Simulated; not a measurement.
# Y3Os: from a guess to a relaxed structure, part 3 of 3

Aim: relax a trial structure of Y3Os and see where it ends.

DFT PBE, scalar-relativistic, plane waves, PAW.

## 6. Outcome

What follows sums up all 3 parts. Changes of volume or cell count from the first structure of part 1.

```
                              quantity                                                                      value
symmetry at the end (tolerance 0.05 Å)                                               space group P4/mmm (No. 123)
                     conventional cell  a = 4.753 Å, b = 4.753 Å, c = 4.325 Å, α = 90.00°, β = 90.00°, γ = 90.00°
                                volume                                                              24.43 Å³/atom
              energy over the elements                                                              +0.19 eV/atom
                       gap on the mesh                                                               none (metal)
```

**Reading.** The symmetry goes from space group Cmmm (No. 65) to space group P4/mmm (No. 123), and the volume per atom shrinks by 12.2 % from the first guess. With a positive formation energy it can't be a ground state. No finished test with a distortion of lower symmetry is shown, so the end may be a saddle point. Spin-orbit coupling is left out for Os. Other magnetic orders were not searched.

Wall-clock times with 4 atoms in the input, where recorded: PBE single point (2 runs), 21 to 43 s each; PBE cell relaxation (2 runs), 5.3 to 5.5 min each. They ran on one thread of Intel Xeon at 2.5 GHz (Skylake/Cascade Lake). The times give a sense of scale, and aren't a controlled comparison. The hosts were shared with other jobs. The program was a development build.
